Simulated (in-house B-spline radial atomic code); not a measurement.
# Fl²⁴⁺: excited configurations in jj coupling

Aim: the energies of several excited configurations of Fl²⁴⁺ above a reference configuration, each from its own self-consistent run.

Method: Dirac-Hartree-Fock, average of configuration, Fermi nucleus, basis-set limit. Code: in-house B-spline radial atomic code version 1.

### Step 1. Starting point

| Quantity | Value |
| --- | --- |
| element | flerovium (Z = 114) |
| charge | +24 |
| electrons | 90 |
| configuration | 1s2 2s2 2p6 3s2 3p6 3d10 4s2 4p6 4d10 4f14 5s2 5p6 5d10 5f-4 6s2 6p6 |
| Hamiltonian | Dirac-Coulomb |
| nucleus | Fermi, rms radius 6.104 fm |

In configurations, a minus sign after the shell means j = l − 1/2 and a plus sign j = l + 1/2; the count of electrons follows.

The configuration is taken from the isoelectronic series, and need not be the lowest at this charge.

Input settings:

```ini
Z = 114
electrons = 90.0
configuration = 1s2 2s2 2p6 3s2 3p6 3d10 4s2 4p6 4d10 4f14 5s2 5p6 5d10 5f-4 6s2 6p6
hamiltonian = dirac
method = hf
spin_polarised = False
nucleus = fermi
rms_radius = 6.103572572549927
mass_number = 290
atomic_mass = 290.191875
speed_of_light = 137.035999084
```

This reference run was done before. Its total energy is -49485.637947 hartree, and its levels are (the highest eight at most):

```
orbital  occupation  energy (eV)  <r> (bohr)
  5p1/2           2     -1381.39      0.4382
  5p3/2           4     -1118.47      0.5125
  5d3/2           4      -941.10      0.5326
  5d5/2           6      -892.35      0.5527
  6s1/2           2      -698.79      0.7894
  5f5/2           4      -684.13      0.5869
  6p1/2           2      -643.23      0.8107
  6p3/2           4      -553.12      0.9297
```

### Step 2. Configuration 1s2 2s2 2p6 3s2 3p6 3d10 4s2 4p6 4d10 4f14 5s2 5p6 5d10 5f-3 6s2 6p6 10d+1

Settings: those of step 1 with these lines changed.

```diff
@@ -2,3 +2,3 @@
 electrons = 90.0
-configuration = 1s2 2s2 2p6 3s2 3p6 3d10 4s2 4p6 4d10 4f14 5s2 5p6 5d10 5f-4 6s2 6p6
+configuration = 1s2 2s2 2p6 3s2 3p6 3d10 4s2 4p6 4d10 4f14 5s2 5p6 5d10 5f-3 6s2 6p6 10d+1
 hamiltonian = dirac
```

The program writes no log. Results of the run, from its result record (rounded, main fields):

```text
{
  "status": "converged",
  "scf [iteration, energy, orbital gradient]": [
    [1, -49385.8580101, 4.31],
    [2, -49459.1186166, 0.829],
    [3, -49464.3653508, 0.298],
    [4, -49464.9364579, 0.112],
    [5, -49465.0090098, 0.0294],
    [6, -49465.016171, 0.00575],
    [7, -49465.0163021, 0.000142],
    [8, -49465.0163022, 7.68e-06],
    [9, -49465.0163022, 1.9e-07]
  ],
  "energy [hartree]": {"total": -49465.0163022, "kinetic": 72161.328779, "nuclear": -136250.116924, "coulomb": 15292.6182902, "exact_exchange": -668.846447545},
  "breit [hartree]": {"gaunt": 95.32055, "retardation": -9.571908, "frequency_dependence": -2.768884},
  "qed [hartree]": {"uehling": -35.50539, "wichmann_kroll": 2.263526},
  "recoil [hartree]": 0.04397488,
  "orbitals [hartree, bohr; first row names the columns]": [
    ["name", "occ", "eps", "<r>"],
    ["1s1/2", 2.0, -7448.7087, 0.0094849],
    ["2s1/2", 2.0, -1555.4328, 0.038861],
    ["2p1/2", 2.0, -1516.2986, 0.02998],
    ["2p3/2", 4.0, -1074.7151, 0.043716],
    ["3s1/2", 2.0, -440.95532, 0.10331],
    ["3p1/2", 2.0, -421.79375, 0.095338],
    ["3p3/2", 4.0, -313.87582, 0.11968],
    ["3d3/2", 4.0, -283.98901, 0.10205],
    ["3d5/2", 6.0, -266.0195, 0.10858],
    ["4s1/2", 2.0, -146.47494, 0.22141],
    ["4p1/2", 2.0, -137.00109, 0.21671],
    ["4p3/2", 4.0, -105.61084, 0.25969],
    ["4d3/2", 4.0, -90.864635, 0.25088],
    ["4d5/2", 6.0, -85.83676, 0.26208],
    ["4f5/2", 6.0, -66.635139, 0.24119],
    ["4f7/2", 8.0, -65.073106, 0.24653],
    ["5s1/2", 2.0, -56.298743, 0.43187],
    ["5p1/2", 2.0, -51.901753, 0.43706],
    ["5p3/2", 4.0, -42.210452, 0.51071],
    ["5d3/2", 4.0, -35.589816, 0.52997],
    ["5d5/2", 6.0, -33.871071, 0.54974],
    ["5f5/2", 3.0, -26.17303, 0.58166],
    ["6s1/2", 2.0, -26.546441, 0.78277],
    ["6p1/2", 2.0, -24.471394, 0.80337],
    ["6p3/2", 4.0, -21.083175, 0.9189],
    ["10d5/2", 1.0, -4.4432846, 4.1265]
  ],
  "sum_r [bohr^k]": {"-1": 1196.253, "1": 32.09592, "2": 34.49142},
  "energy_minus_base [hartree]": 20.6216452
}
```

Run time: 5 s. Hardware: 1 thread, shared host.

energy_minus_base is the energy less that of the reference run.

### Step 3. Configuration 1s2 2s2 2p6 3s2 3p6 3d10 4s2 4p6 4d10 4f-5 4f+8 5s2 5p6 5d10 5f+4 6s2 6p6 10f+1

Input settings:

```ini
Z = 114
electrons = 90.0
configuration = 1s2 2s2 2p6 3s2 3p6 3d10 4s2 4p6 4d10 4f-5 4f+8 5s2 5p6 5d10 5f+4 6s2 6p6 10f+1
hamiltonian = dirac
method = hf
spin_polarised = False
nucleus = fermi
rms_radius = 6.103572572549927
mass_number = 290
atomic_mass = 290.191875
speed_of_light = 137.035999084
```

From the record:

```text
{
  "status": "converged",
  "scf [iteration, energy, orbital gradient]": [
    [1, -49333.7970044, 4.31],
    [2, -49416.069554, 0.927],
    [3, -49422.555152, 0.333],
    [4, -49423.2614206, 0.124],
    [5, -49423.3492038, 0.0332],
    [6, -49423.358254, 0.00514],
    [7, -49423.3583569, 0.000162],
    [8, -49423.358357, 9.55e-06],
    [9, -49423.358357, 2.84e-07]
  ],
  "energy [hartree]": {"total": -49423.358357, "kinetic": 72122.8046026, "nuclear": -136077.663832, "coulomb": 15195.5977191, "exact_exchange": -664.096847123},
  "breit [hartree]": {"gaunt": 95.2538, "retardation": -9.572057, "frequency_dependence": -2.772141},
  "qed [hartree]": {"uehling": -35.51049, "wichmann_kroll": 2.263851},
  "recoil [hartree]": 0.04398785,
  "orbitals [hartree, bohr; first row names the columns]": [
    ["name", "occ", "eps", "<r>"],
    ["1s1/2", 2.0, -7450.2665, 0.0094849],
    ["2s1/2", 2.0, -1557.0722, 0.038862],
    ["2p1/2", 2.0, -1517.9149, 0.029981],
    ["2p3/2", 4.0, -1076.3704, 0.043718],
    ["3s1/2", 2.0, -442.63564, 0.10329],
    ["3p1/2", 2.0, -423.39645, 0.095311],
    ["3p3/2", 4.0, -315.57066, 0.11965],
    ["3d3/2", 4.0, -285.48038, 0.10197],
    ["3d5/2", 6.0, -267.78943, 0.10855],
    ["4s1/2", 2.0, -147.75532, 0.22099],
    ["4p1/2", 2.0, -138.2036, 0.21628],
    ["4p3/2", 4.0, -106.74219, 0.25893],
    ["4d3/2", 4.0, -91.844955, 0.24992],
    ["4d5/2", 6.0, -86.985435, 0.26108],
    ["4f5/2", 5.0, -67.742779, 0.23986],
    ["4f7/2", 8.0, -66.411427, 0.24483],
    ["5s1/2", 2.0, -56.86401, 0.42971],
    ["5p1/2", 2.0, -52.304786, 0.43419],
    ["5p3/2", 4.0, -42.715184, 0.50773],
    ["5d3/2", 4.0, -35.662216, 0.52607],
    ["5d5/2", 6.0, -34.476727, 0.54539],
    ["5f7/2", 4.0, -26.123589, 0.58433],
    ["6s1/2", 2.0, -26.714616, 0.77894],
    ["6p1/2", 2.0, -24.576819, 0.80049],
    ["6p3/2", 4.0, -21.222501, 0.91404],
    ["10f7/2", 1.0, -4.004719, 4.4662]
  ],
  "sum_r [bohr^k]": {"-1": 1194.741, "1": 32.65469, "2": 38.0091},
  "energy_minus_base [hartree]": 62.2795904
}
```

Wall time 3.5 s (1 thread, shared host).

### Step 4. Configuration 1s2 2s2 2p6 3s2 3p6 3d10 4s2 4p6 4d10 4f14 5s2 5p6 5d-4 5d+5 5f-3 5f+1 6s2 6p6 9p+1

Input settings:

```ini
Z = 114
electrons = 90.0
configuration = 1s2 2s2 2p6 3s2 3p6 3d10 4s2 4p6 4d10 4f14 5s2 5p6 5d-4 5d+5 5f-3 5f+1 6s2 6p6 9p+1
hamiltonian = dirac
method = hf
spin_polarised = False
nucleus = fermi
rms_radius = 6.103572572549927
mass_number = 290
atomic_mass = 290.191875
speed_of_light = 137.035999084
```

From the record:

```text
{
  "status": "converged",
  "scf [iteration, energy, orbital gradient]": [
    [1, -49378.3326391, 4.31],
    [2, -49452.2386678, 0.896],
    [3, -49458.0642681, 0.301],
    [4, -49458.6866334, 0.111],
    [5, -49458.7628206, 0.0318],
    [6, -49458.77087, 0.00598],
    [7, -49458.7710181, 0.000165],
    [8, -49458.7710182, 8.07e-06],
    [9, -49458.7710182, 1.9e-07]
  ],
  "energy [hartree]": {"total": -49458.7710182, "kinetic": 72154.8784298, "nuclear": -136240.103436, "coulomb": 15293.2841043, "exact_exchange": -666.830115896},
  "breit [hartree]": {"gaunt": 95.29168, "retardation": -9.567255, "frequency_dependence": -2.768753},
  "qed [hartree]": {"uehling": -35.50608, "wichmann_kroll": 2.263572},
  "recoil [hartree]": 0.04397574,
  "orbitals [hartree, bohr; first row names the columns]": [
    ["name", "occ", "eps", "<r>"],
    ["1s1/2", 2.0, -7448.8034, 0.0094849],
    ["2s1/2", 2.0, -1555.5062, 0.03886],
    ["2p1/2", 2.0, -1516.3874, 0.02998],
    ["2p3/2", 4.0, -1074.7737, 0.043715],
    ["3s1/2", 2.0, -440.94498, 0.1033],
    ["3p1/2", 2.0, -421.78856, 0.095331],
    ["3p3/2", 4.0, -313.86142, 0.11968],
    ["3d3/2", 4.0, -283.98186, 0.10203],
    ["3d5/2", 6.0, -266.01035, 0.10858],
    ["4s1/2", 2.0, -146.43827, 0.22141],
    ["4p1/2", 2.0, -136.97009, 0.21671],
    ["4p3/2", 4.0, -105.57469, 0.25969],
    ["4d3/2", 4.0, -90.835481, 0.25086],
    ["4d5/2", 6.0, -85.786289, 0.26241],
    ["4f5/2", 6.0, -66.597152, 0.24118],
    ["4f7/2", 8.0, -65.048432, 0.24648],
    ["5s1/2", 2.0, -56.222713, 0.43164],
    ["5p1/2", 2.0, -51.841581, 0.43687],
    ["5p3/2", 4.0, -42.086971, 0.51051],
    ["5d3/2", 4.0, -35.520222, 0.52968],
    ["5d5/2", 5.0, -33.8558, 0.54914],
    ["5f5/2", 3.0, -26.100812, 0.5812],
    ["5f7/2", 1.0, -25.618227, 0.59113],
    ["6s1/2", 2.0, -26.461928, 0.78257],
    ["6p1/2", 2.0, -24.388008, 0.80308],
    ["6p3/2", 4.0, -20.997342, 0.91861],
    ["9p3/2", 1.0, -6.3341353, 2.9468]
  ],
  "sum_r [bohr^k]": {"-1": 1196.166, "1": 30.94964, "2": 25.20808},
  "energy_minus_base [hartree]": 26.8669293
}
```

It took 2.3 s on 1 thread, shared host.

### Step 5. Run with 1s2 2s2 2p6 3s2 3p6 3d10 4s2 4p6 4d10 4f14 5s2 5p6 5d-3 5d+6 5f-1 5f+3 6s2 6p6 6d+1

Input settings:

```ini
Z = 114
electrons = 90.0
configuration = 1s2 2s2 2p6 3s2 3p6 3d10 4s2 4p6 4d10 4f14 5s2 5p6 5d-3 5d+6 5f-1 5f+3 6s2 6p6 6d+1
hamiltonian = dirac
method = hf
spin_polarised = False
nucleus = fermi
rms_radius = 6.103572572549927
mass_number = 290
atomic_mass = 290.191875
speed_of_light = 137.035999084
```

From the record:

```text
{
  "status": "converged",
  "scf [iteration, energy, orbital gradient]": [
    [1, -49387.9008857, 4.31],
    [2, -49460.5401461, 0.883],
    [3, -49466.8441017, 0.299],
    [4, -49467.506636, 0.11],
    [5, -49467.5856883, 0.0317],
    [6, -49467.5943956, 0.00633],
    [7, -49467.5945715, 0.000154],
    [8, -49467.5945716, 7.5e-06],
    [9, -49467.5945716, 2.86e-07]
  ],
  "energy [hartree]": {"total": -49467.5945716, "kinetic": 72158.4206056, "nuclear": -136301.065672, "coulomb": 15342.0730725, "exact_exchange": -667.022578049},
  "breit [hartree]": {"gaunt": 95.26231, "retardation": -9.568545, "frequency_dependence": -2.769677},
  "qed [hartree]": {"uehling": -35.50556, "wichmann_kroll": 2.263536},
  "recoil [hartree]": 0.04398161,
  "orbitals [hartree, bohr; first row names the columns]": [
    ["name", "occ", "eps", "<r>"],
    ["1s1/2", 2.0, -7448.2624, 0.0094849],
    ["2s1/2", 2.0, -1554.9475, 0.03886],
    ["2p1/2", 2.0, -1515.8122, 0.029979],
    ["2p3/2", 4.0, -1074.2309, 0.043715],
    ["3s1/2", 2.0, -440.37844, 0.1033],
    ["3p1/2", 2.0, -421.18754, 0.095328],
    ["3p3/2", 4.0, -313.31621, 0.11968],
    ["3d3/2", 4.0, -283.33287, 0.10204],
    ["3d5/2", 6.0, -265.50075, 0.10857],
    ["4s1/2", 2.0, -145.8796, 0.22142],
    ["4p1/2", 2.0, -136.3702, 0.21677],
    ["4p3/2", 4.0, -105.02992, 0.25971],
    ["4d3/2", 4.0, -90.219571, 0.25116],
    ["4d5/2", 6.0, -85.272195, 0.26214],
    ["4f5/2", 6.0, -65.960921, 0.24126],
    ["4f7/2", 8.0, -64.546363, 0.24646],
    ["5s1/2", 2.0, -55.673009, 0.43171],
    ["5p1/2", 2.0, -51.078689, 0.43632],
    ["5p3/2", 4.0, -41.66438, 0.5107],
    ["5d3/2", 3.0, -34.767422, 0.52968],
    ["5d5/2", 6.0, -33.462296, 0.54958],
    ["5f5/2", 1.0, -25.41925, 0.58292],
    ["5f7/2", 3.0, -25.191126, 0.59149],
    ["6s1/2", 2.0, -25.972961, 0.78507],
    ["6p1/2", 2.0, -23.842097, 0.80713],
    ["6p3/2", 4.0, -20.593949, 0.92276],
    ["6d5/2", 1.0, -17.340745, 1.0163]
  ],
  "sum_r [bohr^k]": {"-1": 1196.7, "1": 29.09356, "2": 16.8336},
  "energy_minus_base [hartree]": 18.0433759
}
```

Wall time 2.1 s (1 thread, shared host).

### Step 6. All configurations in order

| net move | configuration | energy above the reference (eV) | largest <r> (bohr) |
| --- | --- | --- | --- |
| 5d3/2, 3×5f5/2 → 3×5f7/2, 6d5/2 | 1s2 2s2 2p6 3s2 3p6 3d10 4s2 4p6 4d10 4f14 5s2 5p6 5d-3 5d+6 5f-1 5f+3 6s2 6p6 6d+1 | 490.99 | 1.02 |
| 5f5/2 → 10d5/2 | 1s2 2s2 2p6 3s2 3p6 3d10 4s2 4p6 4d10 4f14 5s2 5p6 5d10 5f-3 6s2 6p6 10d+1 | 561.14 | 4.13 |
| 5d5/2, 5f5/2 → 5f7/2, 9p3/2 | 1s2 2s2 2p6 3s2 3p6 3d10 4s2 4p6 4d10 4f14 5s2 5p6 5d-4 5d+5 5f-3 5f+1 6s2 6p6 9p+1 | 731.09 | 2.95 |
| 4f5/2, 4×5f5/2 → 10f7/2, 4×5f7/2 | 1s2 2s2 2p6 3s2 3p6 3d10 4s2 4p6 4d10 4f-5 4f+8 5s2 5p6 5d10 5f+4 6s2 6p6 10f+1 | 1694.71 | 4.47 |

**Reading.** At the bottom stands 5d3/2, 3×5f5/2 → 3×5f7/2, 6d5/2 (490.99 eV), at the top 4f5/2, 4×5f5/2 → 10f7/2, 4×5f7/2 (1694.71 eV). Koopmans' estimate of the ionisation threshold is 553.12 eV; 2 configurations exceed it by over 2 % and could autoionise. Two partly filled shells share a symmetry and can mix in the average, which may lower the energy, for: 4f5/2, 4×5f5/2 → 10f7/2, 4×5f7/2. These are averages over configurations, without correlation, not spectroscopic levels.
